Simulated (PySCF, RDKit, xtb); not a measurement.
**Which structure has the formula SnSiF2?**

Only the formula SnSiF2 is given. Aim: find the structure of lowest free energy at 298.15 K, then its properties.

Plan: many cheap relaxations first (GFN2-xTB), then density-functional screening, relaxation at B3LYP-D3(BJ)/def2-SVP, vibrations (at GFN2-xTB) and a final energy. The numbers are computed, not measured.

1 further run of the same task is left out (set aside as unsound or not needed).

## 1. Possible bonding patterns

All bonding patterns within simple valence rules are listed by program: one Lewis structure each, at most two rings and one unusual centre or charged pair. O–O, O–halogen and N–halogen bonds and N–N–N chains are not drawn. That gives 5 candidates.

```csv
label,SMILES,spin
c072,[F][Sn]([F])=[Si],triplet
c533,F[Si]#[Sn][F],singlet
c791,[F][Sn]([F])=[Si],singlet
c806,F[Si](F)=[Sn],triplet
c985,F[Si](F)=[Sn],singlet
```

Candidates are built by distance geometry, with a force field where one applies, in up to four conformers (letters a to d). 10 starts with atoms placed at random are added, to find patterns that the rules miss.

## 2. Search with GFN2-xTB

All 17 starts are relaxed the same way. One of them, c072b (enumerated, embedded by distance geometry and UFF), in full:

start.xyz

```xyz
4
c072b
F     -2.034424    -1.141466     1.817208
F     -1.533990    -0.666627    -1.424681
Si     1.565738    -0.660412     0.710161
Sn    -0.780503    -0.804525     0.278418
```

The run is started by

```sh
$ xtb start.xyz --gfn 2 --opt --uhf 2
```

Output, shortened:

```text
* xtb version 6.7.1
[...]
          :  # basis functions                  28          :
[...]
          :  # electrons                        22          :
[...]
          :  Hamiltonian                  GFN2-xTB          :
[...]
          :  net charge                          0          :
          :  unpaired electrons                  2          :
[...]
   *** convergence criteria satisfied after 20 iterations ***
[...]
   *** GEOMETRY OPTIMIZATION CONVERGED AFTER 41 ITERATIONS ***
[...]
   *** convergence criteria satisfied after 3 iterations ***
[...]
         ::                     SUMMARY                     ::
         :::::::::::::::::::::::::::::::::::::::::::::::::::::
         :: total energy             -13.375477069645 Eh    ::
         :: gradient norm              0.000334641137 Eh/a0 ::
         :: HOMO-LUMO gap              1.392744553811 eV    ::
         ::.................................................::
         :: SCC energy               -13.384690686650 Eh    ::
         :: -> isotropic ES            0.032376468771 Eh    ::
         :: -> anisotropic ES         -0.002091343633 Eh    ::
         :: -> anisotropic XC         -0.003975835946 Eh    ::
         :: -> dispersion             -0.002591090007 Eh    ::
         :: repulsion energy           0.009213617005 Eh    ::
         :: add. restraining           0.000000000000 Eh    ::
         :: total charge              -0.000000000000 e     ::
         :::::::::::::::::::::::::::::::::::::::::::::::::::::
[...]
        12        1.0000           -0.2856272              -7.7723 (HOMO)
        13                         -0.2344447              -6.3796 (LUMO)
[...]
          | TOTAL ENERGY              -13.375477069645 Eh   |
          | GRADIENT NORM               0.000334641137 Eh/α |
          | HOMO-LUMO GAP               1.392744553811 eV   |
           -------------------------------------------------
[...]
```

## 3. Distinct minima at GFN2-xTB

16 of the 17 relaxations converged; the search merged 11 into others by its test of bonds and energy. 5 distinct structures remain:

```csv
label,start,SMILES after,spin,energy (kcal/mol),note
c794,random and drawn,[F][Si][Sn][F] ‡,singlet,0.0,
c985a,drawn,F[Si](F)=[Sn],singlet,3.7,
c806a,drawn,F[Si](F)=[Sn],triplet,13.3,
c072b,drawn,[F][Si][Sn][F] ‡,triplet,13.9,bonds changed
c791a,drawn,[F][Sn]([F])[Si] ‡,singlet,24.3,
```

‡ marks the bonded skeleton alone, with all bonds drawn single: no Lewis structure was assigned that passes a check against the bond lengths.

GFN2-xTB has no spin polarisation, so it can't rank spin states and is rough for open shells.

## 4. Screening with a density functional

A choice of the minima (the low ones first, few conformers of a pattern, up to a cap) and the lowest that fell apart get a single point at r2SCAN-D4/def2-SVP on the tight-binding geometry, and one at HF/STO-3G for comparison. Some singlets are also tried as triplets at the same geometry (label ending in t). The first, c794:

run.py

```python
from pyscf import gto, dft

molecule = gto.M(
    atom=[
    ('F', (1.588455, 1.288200, 0.238339)),
    ('F', (-1.269321, -0.744506, -1.777944)),
    ('Si', (-0.972597, -0.408166, -0.158661)),
    ('Sn', (1.680173, -0.743588, -0.182464)),
],
    ecp={'Sn': 'def2-svp'},
    max_memory=3720,
    verbose=3,
    basis='def2-svp',
    charge=0,
)

mf = dft.RKS(molecule)
mf.xc = 'r2scan'
mf = mf.density_fit(auxbasis='def2-universal-jkfit')
mf.conv_tol = 1e-09
mf.disp = 'd4'
mf.max_cycle = 100
mf.grids.level = 3
mf.kernel()
if not mf.converged:
    mf = mf.newton().run(mf.mo_coeff, mf.mo_occ)

energy = mf.e_tot
print('Final energy', energy)
```

The run is started by

```sh
$ OMP_NUM_THREADS=2 python run.py
```

Output:

```text
<dir> SyntaxWarning: invalid escape sequence '\W'
  S = {(paw_set(r)[0], bool(re.search(r"spin_orbit\W+true|paw_fr", str((r.get("files") or {}).get("input") or "")) or re.search("(?i)spin.orbit\W+(value\W+)?(true|yes)|value\W+spin-orbit", json.dumps(r.get("inputs"), default=str)))) for r in records}
converged SCF energy = -703.208044211509
Final energy -703.2080442115085
```

Run time: 7.2 s. Hardware: 2 threads of Intel Xeon Platinum 8488C (Sapphire Rapids), shared host; peak memory 0.34 GiB.

Relative energies in kcal/mol, each column from its lowest structure that stays in one piece:

```csv
label,SMILES,spin,GFN2-xTB,HF/STO-3G,r2SCAN-D4/def2-SVP
c806a,F[Si](F)=[Sn],triplet,13.3,0.0,0.0
c985a,F[Si](F)=[Sn],singlet,3.7,18.6,10.4
c072b,[F][Si][Sn][F] ‡,triplet,13.9,18.5,27.4
c794,[F][Si][Sn][F] ‡,singlet,0.0,21.6,36.7
c791at,[F][Sn]([F])[Si] ‡,triplet,–,–,75.9
c791a,[F][Sn]([F])[Si] ‡,singlet,24.3,105.0,92.4
```

‡ marks the bonded skeleton alone, with all bonds drawn single: no Lewis structure was assigned that passes a check against the bond lengths.

(Continued in part 2 of 3.)
